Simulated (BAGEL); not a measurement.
# A workflow on CH5GaO2 (SMILES [CH3][Ga]([OH])[OH])

We compute a single-point energy (HF/def2-SVP), then the energy (NEVPT2(2,2)/def2-SVP) of CH5GaO2. 

The results are computed with BAGEL 1.2.2.

## Step 1: The system as given

CH5GaO2 has 9 atoms, charge 0, and is taken as a singlet. SMILES: `[CH3][Ga]([OH])[OH]`. The C1–H7 distance was set to 2.509 Å, away from the relaxed value. At this shape the atoms don't form one bonded unit as the SMILES string has it.

Bond lengths: C1–Ga2 1.941 Å, Ga2–O3 1.791 Å, Ga2–O4 1.791 Å, C1–H5 1.090 Å, C1–H6 1.091 Å, O3–H8 0.959 Å, O4–H9 0.959 Å. Angles: C1–Ga2–O3 121.3°, C1–Ga2–O4 121.2°, O3–Ga2–O4 117.5°, Ga2–C1–H5 110.5°, Ga2–C1–H6 109.9°, Ga2–O3–H8 115.4°, Ga2–O4–H9 115.3°, H5–C1–H6 108.9°.

## Step 2: The energy at HF/def2-SVP (density fitting with svp-jkfit) (run 1)

The input, input.json:

```json
{ "bagel": [

{
  "title": "molecule",
  "basis": "svp",
  "df_basis": "svp-jkfit",
  "angstrom": false,
  "geometry": [
    { "atom": "C", "xyz": [     2.44047169,    -0.09731901,    -2.16834168 ] },
    { "atom": "Ga", "xyz": [     2.13471400,    -1.83775677,     1.04513760 ] },
    { "atom": "O", "xyz": [     2.62642074,    -5.17709180,     1.28758946 ] },
    { "atom": "O", "xyz": [     1.35350122,    -0.16119175,     3.87953781 ] },
    { "atom": "H", "xyz": [     2.66780574,    -1.45055188,    -3.70336621 ] },
    { "atom": "H", "xyz": [     4.07659656,     1.15802606,    -2.13527147 ] },
    { "atom": "H", "xyz": [    -1.41086952,     2.55094130,    -2.96460234 ] },
    { "atom": "H", "xyz": [     2.44368422,    -5.87062129,     2.95130434 ] },
    { "atom": "H", "xyz": [     1.24956628,    -1.17635262,     5.37657885 ] }
  ]
},

{ "title": "hf" },

{ "title": "print", "file": "orbitals.molden", "orbitals": true }

]}
```

On the command line:

```bash
$ BAGEL_NUM_THREADS=1 BAGEL input.json > input.out
```

The log of the run:

```text
* using 1 threads per process

  ===============================================================
  ===============================================================

  *** Geometry ***

  { "atom" : "C", "xyz" : [      2.440472,     -0.097319,     -2.168342 ] },
  { "atom" : "Ga", "xyz" : [      2.134714,     -1.837757,      1.045138 ] },
  { "atom" : "O", "xyz" : [      2.626421,     -5.177092,      1.287589 ] },
  { "atom" : "O", "xyz" : [      1.353501,     -0.161192,      3.879538 ] },
  { "atom" : "H", "xyz" : [      2.667806,     -1.450552,     -3.703366 ] },
  { "atom" : "H", "xyz" : [      4.076597,      1.158026,     -2.135271 ] },
  { "atom" : "H", "xyz" : [     -1.410870,      2.550941,     -2.964602 ] },
  { "atom" : "H", "xyz" : [      2.443684,     -5.870621,      2.951304 ] },
  { "atom" : "H", "xyz" : [      1.249566,     -1.176353,      5.376579 ] },

  Number of auxiliary basis functions:      585

  Since a DF basis is specified, we compute 2- and 3-index integrals:
    o Being stored without compression. Storage requirement is 0.046 GB

  Number of basis functions:       99
  Number of electrons      :       58

    * METHOD: MOLECULE                             0.27

  *** RHF ***

  === Nuclear Repulsion ===
   283.3701022623

      * DIIS with orbital gradients will be used.

  === RHF iteration (svp) ===
      0      -2112.77675307          0.02319126           0.09
      1      -2113.00083095          0.01768549           0.09
      2      -2113.19730674          0.00155458           0.09
      3      -2113.20124060          0.00081857           0.09
      4      -2113.20185211          0.00017716           0.09
      5      -2113.20192811          0.00007368           0.09
      6      -2113.20193729          0.00003501           0.09
      7      -2113.20193866          0.00000884           0.09
      8      -2113.20193875          0.00000473           0.09
      9      -2113.20193877          0.00000213           0.09
     10      -2113.20193878          0.00000103           0.09
     11      -2113.20193878          0.00000050           0.08
     12      -2113.20193878          0.00000025           0.09
     13      -2113.20193878          0.00000011           0.08
     14      -2113.20193878          0.00000004           0.08
     15      -2113.20193878          0.00000002           0.08
     16      -2113.20193878          0.00000001           0.09
    * SCF iteration converged.

    * Permanent dipole moment:
           (   -0.697280,     0.702085,    -0.521674) a.u.

    * METHOD: HF                                   1.70

    * METHOD: PRINT                                0.02

  ===============================================================
```

Run time: 2.2 s. Hardware: 1 thread of AMD EPYC 9R45 (Zen 5), shared host; peak memory 0.18 GiB.

## Step 3: A single-point energy at NEVPT2(2,2)/def2-SVP (density fitting with svp-jkfit) (run 2)

The input, calc.json:

```json
{ "bagel": [

{
  "title": "molecule",
  "basis": "svp",
  "df_basis": "svp-jkfit",
  "geometry": [
    { "atom": "C", "xyz": [     2.44047169,    -0.09731901,    -2.16834168 ] },
    { "atom": "Ga", "xyz": [     2.13471400,    -1.83775677,     1.04513760 ] },
    { "atom": "O", "xyz": [     2.62642074,    -5.17709180,     1.28758946 ] },
    { "atom": "O", "xyz": [     1.35350122,    -0.16119175,     3.87953781 ] },
    { "atom": "H", "xyz": [     2.66780574,    -1.45055188,    -3.70336621 ] },
    { "atom": "H", "xyz": [     4.07659656,     1.15802606,    -2.13527147 ] },
    { "atom": "H", "xyz": [    -1.41086952,     2.55094130,    -2.96460234 ] },
    { "atom": "H", "xyz": [     2.44368422,    -5.87062129,     2.95130434 ] },
    { "atom": "H", "xyz": [     1.24956628,    -1.17635262,     5.37657885 ] }
  ]
},

{ "title": "hf", "charge": 0 },

{ "title": "casscf", "nstate": 1, "nact": 2, "nclosed": 28, "charge": 0, "active": [29, 30], "maxiter": 200, "natocc": true },

{
  "title": "nevpt2",
  "nstate": 1,
  "nact": 2,
  "nclosed": 28,
  "charge": 0,
  "active": [29, 30],
  "maxiter": 200,
  "natocc": true,
  "ncore": 12
},

{ "title": "print", "file": "orbitals.molden", "orbitals": true }

]}
```

On the command line:

```bash
$ BAGEL_NUM_THREADS=1 BAGEL calc.json > calc.out
```

The log of the run:

```text
* using 1 threads per process

  ===============================================================
  ===============================================================

  *** Geometry ***

  { "atom" : "C", "xyz" : [      2.440472,     -0.097319,     -2.168342 ] },
  { "atom" : "Ga", "xyz" : [      2.134714,     -1.837757,      1.045138 ] },
  { "atom" : "O", "xyz" : [      2.626421,     -5.177092,      1.287589 ] },
[... 5 lines of this table left out ...]
  { "atom" : "H", "xyz" : [      1.249566,     -1.176353,      5.376579 ] },

  Number of auxiliary basis functions:      585

  Since a DF basis is specified, we compute 2- and 3-index integrals:
    o Being stored without compression. Storage requirement is 0.046 GB

  Number of basis functions:       99
  Number of electrons      :       58

    * METHOD: MOLECULE                             0.27

  *** RHF ***

[... 11 lines left out ...]
    * SCF iteration converged.
[... 1 line left out ...]
    * Permanent dipole moment:
[... 27 lines left out ...]
    * Second-order optimization converged. *

     guess   0:   closed 1.                   open ..

  === FCI iteration ===

      0  0     -2113.19006083     9.03e-02      0.00
      1  0     -2113.28826470     1.14e-02      0.00
      2  0 *   -2113.28962936     6.48e-16      0.00

     * ci vector, state   0, <S^2> = 0.0000
       2.     0.8754782560
       .2    -0.4832575124

    * METHOD: CASSCF                               4.83

    * freezing 12 orbitals

  === DF-NEVPT2 calculation ===

    * 3-index integral transformation done
    * assembly done

      NEVPT2 correlation energy:   -0.7093599253      0.23

          (+0)     -0.6651429947
          (+0)'    -0.0086184980
          (+1)     -0.0068997310
          (+1)'    -0.0000000000
          (+2)     -0.0001777558
          (-1)     -0.0276977521
          (-1)'     0.0000000000
          (-2)     -0.0008231937

      NEVPT2 total energy:       -2113.9989892811

    * METHOD: NEVPT2                               0.40

    * METHOD: PRINT                                0.02

  ===============================================================
```

It took 7.5 s on 1 thread of AMD EPYC 9R45 (Zen 5), shared host; peak memory 0.18 GiB.

## Step 4: What came out

| quantity | value |
| --- | --- |
| run 1, HF/def2-SVP: total energy | -2113.20194 Eh |
| run 1, HF/def2-SVP: dipole moment | 2.84 D |
| run 1, HF/def2-SVP: HOMO energy | -8.96 eV |
| run 1, HF/def2-SVP: LUMO energy | -0.36 eV |
| run 1, HF/def2-SVP: HOMO–LUMO gap | 8.60 eV |
| run 2, NEVPT2(2,2)/def2-SVP: total energy | -2113.99899 Eh |
